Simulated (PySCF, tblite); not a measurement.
# C₆H₈GeN₂S: geometry, infrared bands and NMR shifts

Wanted: the infrared bands and NMR shifts of C₆H₈GeN₂S (`N#C[CH2][GeH2][S][C@@H]1C[C@@H]1C#N`), by calculation.

Computed with tblite 0.8.0 and PySCF 2.14.0, with density-fitted response routines of our own, on a single molecule in the gas phase. Atoms count from 0, in the outputs and in this text.

## Step 1: The starting structure

18 atoms, charge 0, multiplicity 1; geometry from: force field or distance geometry start.

Bonds of the start (Å): N0–C1 1.15, C1–C2 1.46, C2–Ge3 1.96, Ge3–S4 2.24, S4–C5 1.78, C5–C6 1.49, C6–C7 1.52, C7–C8 1.48, C8–N9 1.15, C7–C5 1.50, C2–H10 1.11, C2–H11 1.10, Ge3–H12 1.53, Ge3–H13 1.54, C5–H14 1.12, C6–H15 1.13, C6–H16 1.10, C7–H17 1.09.

## Step 2: Optimising the geometry with GFN2-xTB

Job settings and geometry (Å):

```
{"job": {"kind": "relax", "xc": "GFN2-xTB", "basis": "xTB"}, "charge": 0, "multiplicity": 1}
N      2.978500    -2.165500    -0.371300
C      2.937200    -1.053600    -0.062600
C      2.906000     0.341900     0.360600
Ge     1.470900     1.323700    -0.546700
S     -0.133100    -0.127200    -1.113100
C     -0.984000    -0.500100     0.399700
C     -2.142900    -1.441600     0.455700
C     -2.346800     0.052900     0.671300
C     -2.994300     0.733200    -0.473400
N     -3.519700     1.263500    -1.343700
H      3.834500     0.873900     0.076300
H      2.782700     0.360300     1.456700
H      1.962800     2.168100    -1.725000
H      0.841400     2.260600     0.507600
H     -0.296600    -0.581800     1.274700
H     -2.269300    -2.030800     1.406700
H     -2.537900    -1.897000    -0.467000
H     -2.498400     0.425800     1.687700
```

On the command line:

```console
$ OMP_NUM_THREADS=1 python probes_run.py task.json out
```

One launch serves the whole session: the jobs run in the order shown.

Output:

```text
step      E/eV     max force
  0    -757.43128    1.651
  1    -757.56874    3.451
  2    -757.56360    3.789
  3    -757.69825    0.671
  4    -757.71762    1.107
  5    -757.73550    1.889
  6    -757.75748    0.397
  7    -757.76838    0.281
  8    -757.77693    0.463
  9    -757.78285    0.337
 10    -757.78819    0.163
 11    -757.79271    0.234
 12    -757.79643    0.246
 13    -757.79909    0.163
 14    -757.80155    0.137
 15    -757.80435    0.220
 16    -757.80712    0.249
 17    -757.80916    0.139
 18    -757.81043    0.073
 19    -757.81132    0.111
 20    -757.81209    0.119
 21    -757.81269    0.073
 22    -757.81318    0.050
 23    -757.81368    0.095
 24    -757.81426    0.116
 25    -757.81491    0.080
 26    -757.81562    0.081
 27    -757.81634    0.081
 28    -757.81700    0.114
 29    -757.81755    0.086
 30    -757.81799    0.057
 31    -757.81838    0.061
 32    -757.81876    0.083
 33    -757.81909    0.073
 34    -757.81938    0.039
 35    -757.81972    0.046
 36    -757.82017    0.086
 37    -757.82075    0.100
 38    -757.82137    0.076
 39    -757.82202    0.076
 40    -757.82278    0.108
 41    -757.82377    0.172
 42    -757.82496    0.179
 43    -757.82620    0.111
 44    -757.82743    0.077
 45    -757.82879    0.123
 46    -757.83048    0.178
 47    -757.83241    0.186
 48    -757.83418    0.128
 49    -757.83478    0.405
 50    -757.83669    0.112
 51    -757.83763    0.144
 52    -757.83932    0.152
 53    -757.84062    0.145
 54    -757.84244    0.117
 55    -757.84438    0.208
 56    -757.84649    0.136
 57    -757.84817    0.359
 58    -757.85018    0.148
 59    -757.85181    0.154
 60    -757.85293    0.160
 61    -757.85433    0.163
 62    -757.85596    0.108
 63    -757.85762    0.102
 64    -757.85875    0.101
 65    -757.85990    0.095
 66    -757.86099    0.083
 67    -757.86294    0.098
 68    -757.86401    0.136
 69    -757.86577    0.130
 70    -757.86747    0.138
 71    -757.86895    0.128
 72    -757.87066    0.127
 73    -757.87258    0.122
 74    -757.87522    0.138
 75    -757.87682    0.113
 76    -757.87901    0.158
 77    -757.88148    0.180
 78    -757.88468    0.175
 79    -757.88768    0.179
 80    -757.89050    0.187
 81    -757.89323    0.119
 82    -757.89749    0.160
 83    -757.90157    0.326
 84    -757.90528    0.311
 85    -757.90825    0.300
 86    -757.91080    0.099
 87    -757.91294    0.123
 88    -757.91515    0.243
 89    -757.91848    0.320
 90    -757.92431    0.330
 91    -757.93064    0.347
 92    -757.93556    0.209
 93    -757.93893    0.172
 94    -757.94149    0.172
 95    -757.94429    0.172
 96    -757.94811    0.275
 97    -757.95016    0.117
 98    -757.95195    0.119
 99    -757.95343    0.120
100    -757.95532    0.120
101    -757.95809    0.152
102    -757.96085    0.131
103    -757.96233    0.190
104    -757.96316    0.058
105    -757.96388    0.103
106    -757.96493    0.104
107    -757.96593    0.160
108    -757.96706    0.168
109    -757.96807    0.096
110    -757.96909    0.189
111    -757.97026    0.091
112    -757.97201    0.112
113    -757.97347    0.119
114    -757.97451    0.253
115    -757.97567    0.119
116    -757.97703    0.165
117    -757.97881    0.128
118    -757.98070    0.147
119    -757.98324    0.096
120    -757.98461    0.162
121    -757.98779    0.324
122    -757.98964    0.462
123    -757.99335    0.251
124    -757.99663    0.378
125    -758.00009    0.278
126    -758.00356    0.292
127    -758.00221    0.441
128    -758.00870    0.244
129    -758.01120    0.126
130    -758.01439    0.107
131    -758.01772    0.275
132    -758.01980    0.306
133    -758.02282    0.194
134    -758.02627    0.136
135    -758.02815    0.110
136    -758.02965    0.093
137    -758.03115    0.107
138    -758.03268    0.111
139    -758.03447    0.096
140    -758.03603    0.087
141    -758.03682    0.131
142    -758.03747    0.075
143    -758.03810    0.064
144    -758.03888    0.068
145    -758.03961    0.078
146    -758.04061    0.094
147    -758.04164    0.107
148    -758.04283    0.171
149    -758.04418    0.191
150    -758.04576    0.195
151    -758.04748    0.124
152    -758.04929    0.098
153    -758.05109    0.160
154    -758.05267    0.149
155    -758.05371    0.180
156    -758.05450    0.174
157    -758.05520    0.077
158    -758.05614    0.088
159    -758.05731    0.139
160    -758.05862    0.180
161    -758.06022    0.158
162    -758.06203    0.100
163    -758.06365    0.147
164    -758.06507    0.107
165    -758.06629    0.209
166    -758.06787    0.115
167    -758.06994    0.195
168    -758.07119    0.107
169    -758.07279    0.079
170    -758.07360    0.385
171    -758.07491    0.241
172    -758.07620    0.106
173    -758.07761    0.150
174    -758.07930    0.105
175    -758.08042    0.074
176    -758.08122    0.113
177    -758.08172    0.084
178    -758.08208    0.064
179    -758.08248    0.144
180    -758.08289    0.047
181    -758.08331    0.056
182    -758.08358    0.071
183    -758.08382    0.048
184    -758.08394    0.028
185    -758.08401    0.020
186    -758.08406    0.017
187    -758.08411    0.021
188    -758.08414    0.024
189    -758.08417    0.024
190    -758.08420    0.020
191    -758.08425    0.015
192    -758.08431    0.019
193    -758.08438    0.044
194    -758.08448    0.036
195    -758.08463    0.061
196    -758.08483    0.040
197    -758.08503    0.045
198    -758.08518    0.026
199    -758.08527    0.043
200    -758.08536    0.051
201    -758.08550    0.054
202    -758.08568    0.053
203    -758.08583    0.054
204    -758.08604    0.058
205    -758.08635    0.060
206    -758.08673    0.082
207    -758.08691    0.056
208    -758.08671    0.208
209    -758.08724    0.033
210    -758.08731    0.035
211    -758.08744    0.040
212    -758.08749    0.060
213    -758.08756    0.028
214    -758.08761    0.027
215    -758.08764    0.028
216    -758.08765    0.028
217    -758.08766    0.016
218    -758.08767    0.015
219    -758.08767    0.013
220    -758.08768    0.011
221    -758.08768    0.008
```

Step by step: (not every step is listed) (the energy doesn't fall at every step)

| step | energy from step 0 (eV) | largest force (eV/Å) |
| --- | --- | --- |
| 0 | 0.0000 | 1.6513 |
| 1 | -0.1375 | 3.4515 |
| 2 | -0.1323 | 3.7892 |
| 3 | -0.2670 | 0.6714 |
| 4 | -0.2863 | 1.1065 |
| 5 | -0.3042 | 1.8889 |
| 6 | -0.3262 | 0.3967 |
| 7 | -0.3371 | 0.2811 |
| 8 | -0.3456 | 0.4631 |
| 28 | -0.3857 | 0.1141 |
| 48 | -0.4029 | 0.1280 |
| 68 | -0.4327 | 0.1361 |
| 88 | -0.4839 | 0.2431 |
| 108 | -0.5358 | 0.1682 |
| 128 | -0.5774 | 0.2437 |
| 148 | -0.6115 | 0.1714 |
| 168 | -0.6399 | 0.1065 |
| 188 | -0.6529 | 0.0243 |
| 208 | -0.6554 | 0.2078 |
| 216 | -0.6564 | 0.0277 |
| 217 | -0.6564 | 0.0158 |
| 218 | -0.6564 | 0.0149 |
| 219 | -0.6564 | 0.0127 |
| 220 | -0.6564 | 0.0109 |
| 221 | -0.6564 | 0.0085 |

Distances of close pairs at the start and the end, largest changes first:

| bond | before (Å) | after (Å) | change (Å) |
| --- | --- | --- | --- |
| C7–C8 | 1.481 | 1.410 | -0.071 |
| C2–Ge3 | 1.961 | 2.022 | +0.061 |
| C6–H15 | 1.126 | 1.079 | -0.046 |
| Ge3–H13 | 1.545 | 1.508 | -0.037 |
| C5–H14 | 1.116 | 1.081 | -0.035 |
| C1–C2 | 1.459 | 1.423 | -0.035 |
| S4–C5 | 1.775 | 1.808 | +0.032 |
| C6–H16 | 1.102 | 1.080 | -0.022 |

The end geometry stands in the next job.

## Step 3: Harmonic vibrations with GFN2-xTB

Job settings and geometry (Å):

```
{"job": {"kind": "ir", "xc": "GFN2-xTB", "basis": "xTB"}, "charge": 0, "multiplicity": 1}
N      1.815439    -1.235846     1.562489
C      1.948555    -0.200986     1.090257
C      2.069408     1.076122     0.473223
Ge     1.031317     1.184166    -1.259157
S     -0.298830    -0.541022    -1.748293
C     -0.841835    -1.379467    -0.241759
C     -2.295633    -1.344294     0.089136
C     -1.318501    -0.637769     0.991575
C     -1.208562     0.767115     0.948400
N     -1.022201     1.893769     0.838947
H      3.118935     1.275798     0.254744
H      1.688414     1.841168     1.150105
H      2.030424     1.124442    -2.401032
H      0.331702     2.515792    -1.363119
H     -0.283145    -2.289240    -0.074716
H     -2.770098    -2.238319     0.464485
H     -2.928005    -0.729033    -0.534340
H     -1.076146    -1.076078     1.953118
```

Output:

```text
mode    cm-1     km/mol
  1      13.2      2.02
  2      56.0      8.32
  3      88.5      6.67
  4     102.3      8.03
  5     111.6      4.26
  6     123.4     11.40
  7     172.9     12.26
  8     186.1      3.52
  9     287.4      6.42
 10     315.3      9.73
 11     368.2      1.50
 12     383.0     11.82
 13     413.7      6.84
 14     447.5     32.72
 15     523.9      2.02
 16     543.1      5.89
 17     563.7      2.27
 18     586.7     27.56
 19     651.2     28.51
 20     671.7    274.51
 21     740.8     87.94
 22     821.7      1.07
 23     840.0    236.15
 24     856.3      4.60
 25     940.9      5.29
 26     998.6      6.90
 27    1015.4      3.12
 28    1023.1      9.10
 29    1050.0      1.16
 30    1059.2      0.56
 31    1066.6      1.39
 32    1095.3      0.50
 33    1129.3     64.22
 34    1184.4      7.59
 35    1245.2     11.30
 36    1362.0     11.54
 37    1379.2     10.79
 38    1442.6      7.43
 39    1873.3    234.30
 40    1949.6    389.06
 41    2377.8    110.88
 42    2391.3    290.59
 43    2968.5      5.14
 44    2973.6      2.81
 45    3038.5      1.08
 46    3062.9      2.02
 47    3088.0      5.02
 48    3106.2     10.04
```

The strongest bands and the atoms that carry them (share of the mass-weighted mode):

| cm⁻¹ | km/mol | atoms |
| --- | --- | --- |
| 672 | 274.5 | H12 47 %, H13 31 % |
| 741 | 87.9 | H11 26 %, H10 26 %, C2 25 %, H12 14 % |
| 840 | 236.2 | H13 50 %, H12 47 % |
| 1129 | 64.2 | C2 35 %, H11 32 %, H10 28 % |
| 1873 | 234.3 | H12 81 %, H13 18 % |
| 1950 | 389.1 | H13 81 %, H12 18 % |
| 2378 | 110.9 | C8 57 %, N9 36 % |
| 2391 | 290.6 | C1 57 %, N0 37 % |

## Step 4: Shielding tensors: PBE0/pcSseg-1

Settings changed since step 3:

```diff
@@ -1,2 +1,2 @@
-{"job": {"kind": "ir", "xc": "GFN2-xTB", "basis": "xTB"}, "charge": 0, "multiplicity": 1}
+{"job": {"kind": "nmr", "xc": "PBE0", "basis": "pcSseg-1"}, "charge": 0, "multiplicity": 1}
 N      1.815439    -1.235846     1.562489
```

Method: GIAO PBE0/pcSseg-1 NMR shielding, non-relativistic, gas phase.

Output:

```text
coarse grid: 74832 points
cycle   1  E = -2816.8956717606  dE =  8.531e-01  |g| = 1.024e+00  |ddm| = 4.246e+00
cycle   2  E = -2816.6351614952  dE =  2.605e-01  |g| = 1.489e+00  |ddm| = 1.758e+00
cycle   3  E = -2816.9835841716  dE = -3.484e-01  |g| = 4.224e-01  |ddm| = 1.300e+00
cycle   4  E = -2817.0190876927  dE = -3.550e-02  |g| = 8.744e-02  |ddm| = 3.056e-01
cycle   5  E = -2817.0202369543  dE = -1.149e-03  |g| = 1.551e-02  |ddm| = 7.808e-02
cycle   6  E = -2817.0202965274  dE = -5.957e-05  |g| = 5.340e-03  |ddm| = 2.448e-02
cycle   7  E = -2817.0203020835  dE = -5.556e-06  |g| = 2.858e-03  |ddm| = 6.789e-03
final grid: 156992 points
cycle   8  E = -2817.0203290200  dE =  7.170e-06  |g| = 6.387e-03  |ddm| = 6.805e-03
cycle   9  E = -2817.0202866028  dE =  4.242e-05  |g| = 1.527e-02  |ddm| = 1.513e-02
cycle  10  E = -2817.0203380037  dE = -5.140e-05  |g| = 6.663e-04  |ddm| = 1.059e-02
cycle  11  E = -2817.0203381075  dE = -1.038e-07  |g| = 8.353e-05  |ddm| = 6.211e-04
cycle  12  E = -2817.0203381093  dE = -1.754e-09  |g| = 2.108e-05  |ddm| = 1.027e-04
cycle  13  E = -2817.0203381093  dE = -7.458e-11  |g| = 7.014e-06  |ddm| = 1.914e-05
converged SCF energy = -2817.0203381093

GIAO shielding tensors (ppm)
atom      isotropic    diamagn.    paramagn.     s11        s22        s33       span
  0 N      -30.570     341.937    -372.506   -203.996   -180.827    293.115    497.110
  1 C       61.506     264.822    -203.316    -56.892    -46.558    287.967    344.859
  2 C      183.552     256.674     -73.122    172.714    186.913    191.028     18.314
  3 Ge    1425.895    2756.680   -1330.784   1286.448   1422.500   1568.738    282.290
  4 S      600.984    1058.311    -457.327    458.371    516.971    827.611    369.240
  5 C      160.337     251.058     -90.721    122.108    154.424    204.480     82.372
  6 C      162.048     258.169     -96.121    132.151    163.616    190.376     58.225
  7 C      176.686     256.220     -79.534    143.455    170.549    216.054     72.599
  8 C       55.806     265.431    -209.626    -60.403    -52.048    279.868    340.272
  9 N      -33.328     341.397    -374.725   -215.803   -185.259    301.079    516.882
 10 H       29.697      27.974       1.724     23.951     26.916     38.225     14.274
 11 H       29.036      31.660      -2.624     25.487     26.109     35.511     10.024
 12 H       26.849      29.384      -2.535     19.832     21.610     39.105     19.273
 13 H       25.781      30.401      -4.620     18.900     21.127     37.317     18.417
 14 H       28.564      33.011      -4.446     21.654     25.693     38.346     16.693
 15 H       30.113      30.927      -0.814     24.449     25.283     40.608     16.159
 16 H       30.548      31.851      -1.303     24.783     29.124     37.736     12.954
 17 H       29.718      32.209      -2.491     23.688     25.731     39.735     16.047
```

It took 1.9 min on 1 thread of Arm Neoverse N1, shared host; peak memory 1.1 GiB.

Shifts follow as δ = σ(reference) − σ, with reference shieldings (ppm) from runs at the same level and on the same kind of geometry: 1H TMS 31.72, 13C TMS 186.9, 15N NH3 267.7, 33S CS2 504, 73Ge GeMe4 1331. The references are single molecules in the gas phase, so shifts against H2O, NH3, PH3, H3PO4 or CFCl3 are not on the usual liquid scales and can be off by tens of ppm.

| atoms | environment | σ (ppm) | δ (ppm) |
| --- | --- | --- | --- |
| C8 | nitrile carbon | 55.8 | 131.1 |
| C1 | nitrile carbon | 61.5 | 125.4 |
| C5 | three-membered-ring carbon | 160.3 | 26.6 |
| C6 | three-membered-ring carbon | 162.0 | 24.9 |
| C7 | three-membered-ring carbon | 176.7 | 10.2 |
| C2 | sp3 CH2 bonded to Ge, α to a nitrile | 183.6 | 3.4 |
| H13 | hydrogen on a germanium bonded to C, S | 25.78 | 5.94 |
| H12 | hydrogen on a germanium bonded to C, S | 26.85 | 4.87 |
| H14 | hydrogen on a three-membered-ring carbon | 28.56 | 3.15 |
| H11 | hydrogen on an sp3 CH2 bonded to Ge, α to a nitrile | 29.04 | 2.68 |
| H10 | hydrogen on an sp3 CH2 bonded to Ge, α to a nitrile | 29.70 | 2.02 |
| H17 | hydrogen on a three-membered-ring carbon | 29.72 | 2.00 |
| H15 | hydrogen on a three-membered-ring carbon | 30.11 | 1.60 |
| H16 | hydrogen on a three-membered-ring carbon | 30.55 | 1.17 |
| N9 | nitrile nitrogen | -33.3 | 301.1 |
| N0 | nitrile nitrogen | -30.6 | 298.3 |
| Ge3 | germanium bonded to C, S, 2 H | 1426 | -95 |
| S4 | sulfur bonded to C, Ge | 601 | -97 |

Charges from the same density, by scheme (e):

| atoms | Mulliken | IAO | Hirshfeld | ESP fit |
| --- | --- | --- | --- | --- |
| N0 | -0.28 | -0.28 | -0.23 | -0.52 |
| C1 | 0.08 | 0.15 | 0.08 | 0.51 |
| C2 | -0.44 | -0.54 | -0.12 | -0.78 |
| Ge3 | 0.31 | 0.59 | 0.33 | 0.52 |
| S4 | -0.12 | -0.14 | -0.08 | -0.33 |
| C5 | -0.30 | -0.20 | -0.03 | 0.13 |
| C6 | -0.07 | -0.26 | -0.07 | -0.23 |
| C7 | -0.22 | -0.18 | -0.02 | -0.30 |
| C8 | 0.17 | 0.15 | 0.09 | 0.41 |
| N9 | -0.29 | -0.26 | -0.20 | -0.46 |

Mayer bond orders: N0–C1 3.00, C1–C2 1.03, C2–Ge3 0.85, Ge3–S4 0.99, S4–C5 1.03, C5–C6 0.92, C6–C7 0.93, C7–C8 1.03, C8–N9 2.92, C7–C5 0.87.

Ring of atoms C5, C6, C7: NICS(0) -43.4, NICS(1) -8.6, NICS(1)zz -21.2 ppm (means of both faces).

The two faces differ (NICS(1)zz -18.2 and -24.1 ppm).

In rings of three or four atoms NICS is ruled by the nearby σ bonds, so it says little on aromaticity.

## Step 5: Results

```
                                 quantity                                               value
strongest single infrared mode (GFN2-xTB)                               1950 cm⁻¹, 389 km/mol
             zero-point energy (GFN2-xTB)                                       75.3 kcal/mol
   13C shifts against TMS (PBE0/pcSseg-1)             131.1, 125.4, 26.6, 24.9, 10.2, 3.4 ppm
    1H shifts against TMS (PBE0/pcSseg-1)  5.94, 4.87, 3.15, 2.68, 2.02, 2.00, 1.60, 1.17 ppm
   15N shifts against NH3 (PBE0/pcSseg-1)                                    301.1, 298.3 ppm
73Ge shifts against GeMe4 (PBE0/pcSseg-1)                                             -95 ppm
   33S shifts against CS2 (PBE0/pcSseg-1)                                             -97 ppm
```

Over 221 steps the energy fell by 0.656 eV; of the close pairs, C7–C8 changed most, 1.481 to 1.410 Å. All 48 modes are real, so the xTB geometry is a minimum. The strongest single mode, at 1950 cm⁻¹, moves mainly H13. Unscaled tight-binding wavenumbers are off by several per cent, some by more. Its intensities can rank the bands wrongly. Spin-orbit coupling is left out, which matters for shieldings and couplings at and beside the heavy atoms.
